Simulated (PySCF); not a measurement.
# C₂H₈Si₂: NMR shifts at several levels of theory, part 2 of 2

PySCF 2.14.0. Atoms count from 0. Earlier steps stand in the parts before.

## (9) NMR shieldings: wB97X-D/pcSseg-2

The job: settings as JSON, then the geometry in Å.

```
{"job": {"kind": "nmr", "xc": "wB97X-D", "basis": "pcSseg-2", "pop": false}, "charge": 0, "multiplicity": 1}
Si     1.701820    -0.467757    -0.351186
C      0.607490     0.997947     0.058379
C     -0.730395     0.982560     0.203174
Si    -1.893448    -0.490131     0.012491
H      2.671194    -0.712782     0.760316
H      2.485480    -0.199059    -1.596199
H      0.868080    -1.691419    -0.548308
H      1.123699     1.959017     0.204434
H     -1.218093     1.934500     0.460618
H     -3.293417     0.004325     0.179301
H     -1.632350    -1.534169     1.050847
H     -1.766523    -1.121052    -1.336140
```

Method: GIAO wB97X-D/pcSseg-2 NMR shielding, non-relativistic, gas phase.

The program printed:

```text
coarse grid: 10384 points
cycle   1  E = -659.9619306326  dE = -8.553e-02  |g| = 2.583e-01  |ddm| = 2.393e+00
cycle   2  E = -659.9752178413  dE = -1.329e-02  |g| = 1.583e-01  |ddm| = 3.267e-01
cycle   3  E = -659.9810581631  dE = -5.840e-03  |g| = 3.393e-02  |ddm| = 1.330e-01
cycle   4  E = -659.9814572749  dE = -3.991e-04  |g| = 8.662e-03  |ddm| = 5.518e-02
cycle   5  E = -659.9814761314  dE = -1.886e-05  |g| = 1.456e-03  |ddm| = 9.259e-03
cycle   6  E = -659.9814776036  dE = -1.472e-06  |g| = 3.350e-04  |ddm| = 3.864e-03
final grid: 89248 points
cycle   7  E = -659.9963142878  dE = -1.249e-04  |g| = 4.094e-03  |ddm| = 3.741e-02
cycle   8  E = -659.9963165095  dE = -2.222e-06  |g| = 2.680e-03  |ddm| = 5.551e-03
cycle   9  E = -659.9963180914  dE = -1.582e-06  |g| = 4.469e-04  |ddm| = 2.206e-03
cycle  10  E = -659.9963181622  dE = -7.084e-08  |g| = 1.367e-04  |ddm| = 6.748e-04
cycle  11  E = -659.9963181672  dE = -4.986e-09  |g| = 4.209e-05  |ddm| = 2.115e-04
cycle  12  E = -659.9963181679  dE = -6.830e-10  |g| = 2.732e-05  |ddm| = 7.904e-05
converged SCF energy = -659.9963181679

GIAO shielding tensors (ppm)
atom      isotropic    diamagn.    paramagn.     s11        s22        s33       span
  0 Si     420.072     878.584    -458.512    397.266    409.934    453.016     55.750
  1 C       23.843     255.230    -231.388   -106.882      4.672    173.738    280.620
  2 C       26.498     253.525    -227.027    -99.691      7.058    172.127    271.818
  3 Si     422.558     878.149    -455.591    402.332    415.437    449.907     47.575
  4 H       27.220      28.896      -1.676     24.901     25.078     31.681      6.780
  5 H       27.209      28.798      -1.588     24.859     25.080     31.689      6.830
  6 H       26.959      30.197      -3.238     23.474     27.278     30.125      6.652
  7 H       24.105      30.311      -6.206     21.783     23.677     26.855      5.072
  8 H       24.149      30.268      -6.120     22.125     23.232     27.089      4.963
  9 H       27.283      28.626      -1.343     24.520     25.443     31.886      7.366
 10 H       27.078      29.094      -2.016     24.193     26.092     30.949      6.756
 11 H       27.048      29.145      -2.097     24.067     26.332     30.744      6.677
```

Wall time 43 s (1 thread of Arm Neoverse V1, shared host); peak memory 1.2 GiB.

This run: δ C1 159.2, Si0 -80.6, H7 7.23, H4 4.22 ppm (means over like atoms).

## (10) NMR shieldings: LC-wPBE/pcSseg-2

Same as in step 9 but for these lines:

```diff
@@ -1,2 +1,2 @@
-{"job": {"kind": "nmr", "xc": "wB97X-D", "basis": "pcSseg-2", "pop": false}, "charge": 0, "multiplicity": 1}
+{"job": {"kind": "nmr", "xc": "LC-wPBE", "basis": "pcSseg-2", "pop": false}, "charge": 0, "multiplicity": 1}
 Si     1.701820    -0.467757    -0.351186
```

With the program's defaults for keys left out, this is: GIAO LC-wPBE/pcSseg-2 NMR shielding, non-relativistic, gas phase.

The program printed:

```text
coarse grid: 10384 points
cycle   1  E = -659.7523803072  dE = -7.245e-02  |g| = 2.681e-01  |ddm| = 2.385e+00
cycle   2  E = -659.7734439729  dE = -2.106e-02  |g| = 1.219e-01  |ddm| = 3.239e-01
cycle   3  E = -659.7764684667  dE = -3.024e-03  |g| = 3.633e-02  |ddm| = 1.122e-01
cycle   4  E = -659.7769135710  dE = -4.451e-04  |g| = 8.412e-03  |ddm| = 6.146e-02
cycle   5  E = -659.7769320473  dE = -1.848e-05  |g| = 2.056e-03  |ddm| = 9.612e-03
cycle   6  E = -659.7769345436  dE = -2.496e-06  |g| = 4.429e-04  |ddm| = 4.058e-03
final grid: 89248 points
cycle   7  E = -659.7924118147  dE = -8.481e-05  |g| = 6.153e-03  |ddm| = 2.901e-02
cycle   8  E = -659.7924147707  dE = -2.956e-06  |g| = 3.481e-03  |ddm| = 4.284e-03
cycle   9  E = -659.7924160871  dE = -1.316e-06  |g| = 3.123e-04  |ddm| = 1.967e-03
cycle  10  E = -659.7924161992  dE = -1.121e-07  |g| = 1.605e-04  |ddm| = 4.083e-04
cycle  11  E = -659.7924162179  dE = -1.873e-08  |g| = 2.148e-05  |ddm| = 1.944e-04
cycle  12  E = -659.7924162183  dE = -4.009e-10  |g| = 1.278e-05  |ddm| = 7.495e-05
converged SCF energy = -659.7924162183

GIAO shielding tensors (ppm)
atom      isotropic    diamagn.    paramagn.     s11        s22        s33       span
  0 Si     423.816     878.084    -454.268    400.097    414.696    456.655     56.557
  1 C       23.364     254.571    -231.208   -114.388      3.770    180.709    295.097
  2 C       25.911     252.720    -226.809   -107.593      6.300    179.025    286.617
  3 Si     426.988     877.662    -450.674    406.561    420.484    453.919     47.358
  4 H       27.257      28.849      -1.592     24.922     25.056     31.795      6.873
  5 H       27.246      28.774      -1.528     24.867     25.070     31.801      6.935
  6 H       26.990      29.933      -2.943     23.427     27.301     30.240      6.813
  7 H       23.977      30.201      -6.224     21.559     23.551     26.820      5.261
  8 H       24.014      30.187      -6.173     21.897     23.072     27.073      5.175
  9 H       27.300      28.657      -1.357     24.458     25.428     32.014      7.556
 10 H       27.121      28.914      -1.793     24.181     26.131     31.051      6.870
 11 H       27.092      28.966      -1.874     24.049     26.376     30.849      6.800
```

Wall time 50 s (1 thread of Arm Neoverse V1, shared host); peak memory 1.1 GiB.

In short: δ C1 163.7, Si0 -78.7, H7 7.32, H4 4.15 ppm (means over like atoms).

## (11) Shielding tensors: PBE0/STO-3G

Same as in step 10 but for these lines:

```diff
@@ -1,2 +1,2 @@
-{"job": {"kind": "nmr", "xc": "LC-wPBE", "basis": "pcSseg-2", "pop": false}, "charge": 0, "multiplicity": 1}
+{"job": {"kind": "nmr", "xc": "PBE0", "basis": "STO-3G", "pop": true}, "charge": 0, "multiplicity": 1}
 Si     1.701820    -0.467757    -0.351186
```

Level: GIAO PBE0/STO-3G NMR shielding, non-relativistic, gas phase.

The program printed:

```text
coarse grid: 10384 points
cycle   1  E = -652.0008232351  dE = -3.712e-01  |g| = 2.272e-01  |ddm| = 3.910e+00
cycle   2  E = -652.0103552570  dE = -9.532e-03  |g| = 1.641e-01  |ddm| = 6.347e-01
cycle   3  E = -652.0200718508  dE = -9.717e-03  |g| = 8.172e-03  |ddm| = 2.706e-01
cycle   4  E = -652.0200946799  dE = -2.283e-05  |g| = 4.209e-03  |ddm| = 2.104e-02
cycle   5  E = -652.0200995884  dE = -4.908e-06  |g| = 2.281e-03  |ddm| = 7.693e-03
final grid: 89248 points
cycle   6  E = -651.9875517024  dE = -9.180e-08  |g| = 4.732e-03  |ddm| = 1.219e-02
cycle   7  E = -651.9875393289  dE =  1.237e-05  |g| = 8.014e-03  |ddm| = 1.494e-02
cycle   8  E = -651.9875586074  dE = -1.928e-05  |g| = 7.487e-04  |ddm| = 9.536e-03
cycle   9  E = -651.9875587967  dE = -1.894e-07  |g| = 2.260e-05  |ddm| = 1.089e-03
cycle  10  E = -651.9875587969  dE = -2.156e-10  |g| = 8.178e-06  |ddm| = 5.672e-05
converged SCF energy = -651.9875587969

GIAO shielding tensors (ppm)
atom      isotropic    diamagn.    paramagn.     s11        s22        s33       span
  0 Si     587.166     870.171    -283.004    562.840    578.315    620.343     57.503
  1 C      115.604     253.822    -138.218     17.260    106.229    223.322    206.062
  2 C      114.571     253.368    -138.797     18.778    105.307    219.628    200.850
  3 Si     590.806     869.685    -278.879    573.008    578.492    620.917     47.909
  4 H       30.640      31.061      -0.421     27.407     27.665     36.847      9.440
  5 H       30.620      30.833      -0.213     27.355     27.666     36.839      9.485
  6 H       30.638      33.883      -3.245     26.069     30.856     34.989      8.919
  7 H       26.526      31.138      -4.611     24.724     26.397     28.458      3.734
  8 H       26.439      31.130      -4.690     24.246     26.414     28.658      4.412
  9 H       30.653      30.253       0.400     26.865     28.082     37.013     10.148
 10 H       30.575      32.123      -1.548     26.880     28.965     35.880      9.000
 11 H       30.553      32.141      -1.588     26.732     29.256     35.672      8.940
```

Run time: 2.4 s. Hardware: 1 thread of Arm Neoverse V1, shared host; peak memory 0.5 GiB.

Key values: δ C1 119.6, Si0 -71.4, H7 6.12, H4 1.99 ppm (means over like atoms).

## (12) NMR shieldings: PBE0/6-31G

Same as in step 11 but for these lines:

```diff
@@ -1,2 +1,2 @@
-{"job": {"kind": "nmr", "xc": "PBE0", "basis": "STO-3G", "pop": true}, "charge": 0, "multiplicity": 1}
+{"job": {"kind": "nmr", "xc": "PBE0", "basis": "6-31G", "pop": true}, "charge": 0, "multiplicity": 1}
 Si     1.701820    -0.467757    -0.351186
```

Method: GIAO PBE0/6-31G NMR shielding, non-relativistic, gas phase.

The program printed:

```text
coarse grid: 10384 points
cycle   1  E = -659.5235783610  dE =  7.596e-03  |g| = 2.558e-01  |ddm| = 2.921e+00
cycle   2  E = -659.5192167311  dE =  4.362e-03  |g| = 2.800e-01  |ddm| = 6.081e-01
cycle   3  E = -659.5431221694  dE = -2.391e-02  |g| = 1.739e-02  |ddm| = 3.613e-01
cycle   4  E = -659.5432284656  dE = -1.063e-04  |g| = 4.695e-03  |ddm| = 3.491e-02
cycle   5  E = -659.5432376413  dE = -9.176e-06  |g| = 5.500e-04  |ddm| = 9.211e-03
final grid: 89248 points
cycle   6  E = -659.4940838320  dE = -4.662e-06  |g| = 4.505e-03  |ddm| = 1.124e-02
cycle   7  E = -659.4940814182  dE =  2.414e-06  |g| = 5.301e-03  |ddm| = 1.138e-02
cycle   8  E = -659.4940899872  dE = -8.569e-06  |g| = 1.017e-04  |ddm| = 6.473e-03
cycle   9  E = -659.4940899900  dE = -2.799e-09  |g| = 7.317e-05  |ddm| = 2.597e-04
cycle  10  E = -659.4940899914  dE = -1.367e-09  |g| = 2.544e-05  |ddm| = 8.743e-05
cycle  11  E = -659.4940899916  dE = -1.862e-10  |g| = 3.511e-06  |ddm| = 3.158e-05
converged SCF energy = -659.4940899916

GIAO shielding tensors (ppm)
atom      isotropic    diamagn.    paramagn.     s11        s22        s33       span
  0 Si     496.889     882.446    -385.556    470.281    489.552    530.835     60.554
  1 C       58.931     257.699    -198.768    -51.125     43.436    184.483    235.608
  2 C       60.226     256.942    -196.717    -46.380     44.889    182.168    228.549
  3 Si     499.747     881.787    -382.040    478.820    493.438    526.983     48.163
  4 H       28.591      29.190      -0.599     25.583     26.205     33.985      8.402
  5 H       28.578      29.128      -0.550     25.556     26.198     33.981      8.425
  6 H       28.461      30.463      -2.002     24.372     29.109     31.903      7.532
  7 H       25.333      30.181      -4.848     23.943     25.257     26.800      2.856
  8 H       25.440      30.250      -4.810     23.775     25.543     27.001      3.227
  9 H       28.743      29.212      -0.469     25.504     26.633     34.092      8.589
 10 H       28.455      29.474      -1.019     24.936     27.344     33.085      8.150
 11 H       28.432      29.529      -1.096     24.811     27.637     32.849      8.039
```

It took 4.6 s on 1 thread of Arm Neoverse V1, shared host; peak memory 0.5 GiB.

In short: δ C1 140.0, Si0 -53.6, H7 7.23, H4 4.07 ppm (means over like atoms).

## (13) Comparing the runs: NMR shifts

Shifts (ppm), means over like atoms, with basis size and wall time:

| run | C1 | H7 | H4 | Si0 | functions | time |
| --- | --- | --- | --- | --- | --- | --- |
| PBE0/pcSseg-2 | 158.5 | 7.32 | 4.26 | -81.1 | 270 | 33 s |
| mPW1PW91/pcSseg-2 | 158.5 | 7.28 | 4.24 | -80.4 | 270 | 31 s |
| WP04/pcSseg-2 | 156.6 | 6.81 | 3.68 | -73.7 | 270 | 28 s |
| B97-2/pcSseg-2 | 154.7 | 7.23 | 4.18 | -78.9 | 270 | 28 s |
| BHandHLYP/pcSseg-2 | 159.0 | 7.11 | 4.11 | -78.5 | 270 | 25 s |
| CAM-B3LYP/pcSseg-2 | 161.1 | 7.18 | 4.18 | -83.7 | 270 | 39 s |
| wB97X-D/pcSseg-2 | 159.2 | 7.23 | 4.22 | -80.6 | 270 | 43 s |
| LC-wPBE/pcSseg-2 | 163.7 | 7.32 | 4.15 | -78.7 | 270 | 50 s |
| PBE0/STO-3G | 119.6 | 6.12 | 1.99 | -71.4 | 36 | 2.4 s |
| PBE0/6-31G | 140.0 | 7.23 | 4.07 | -53.6 | 60 | 4.6 s |

## (14) Outcome

This closing draws on all 2 parts.

| quantity | value |
| --- | --- |
| point group | C1 |
| rotational constants (main isotopes) | 8.61, 2.17, 1.80 GHz |
| 13C shifts against TMS (PBE0/pcSseg-2, means over atoms taken as alike) | 158.5 ppm |
| 1H shifts against TMS (PBE0/pcSseg-2, means over atoms taken as alike) | 7.32, 4.26 ppm |
| 29Si shifts against TMS (PBE0/pcSseg-2, means over atoms taken as alike) | -81.1 ppm |
| range of the shift of C1 | 119.6 to 163.7 ppm |
| property runs in this session | 10, of which 0 failed and 1 gave unsound results |

**Reading.** Single values in the summary come from the first run of each kind that ended normally (PBE0/pcSseg-2), which need not be the best level. The optimisation took 5 steps and gained 0.127 eV; among the close pairs (by a distance rule), Si0–H4 changed most, from 1.439 to 1.495 Å. No frequency check was run at this level, so the end point may be a saddle. The most deshielded hydrogen is H7, H8 (mean) (hydrogen on an alkene CH), at 7.32 ppm: attached to an sp2 carbon and in the plane of the double bond. At PBE0/pcSseg-2: The widest tensor belongs to C1, C2: span 270 ppm, with a paramagnetic part of -228 ppm. In ppm, C1 (with its like atoms) moves most: its shift spreads over 44.1 ppm, from 119.6 (PBE0/STO-3G) to 163.7 (LC-wPBE/pcSseg-2). A minimal basis is unusable for shieldings, so that end is no result.
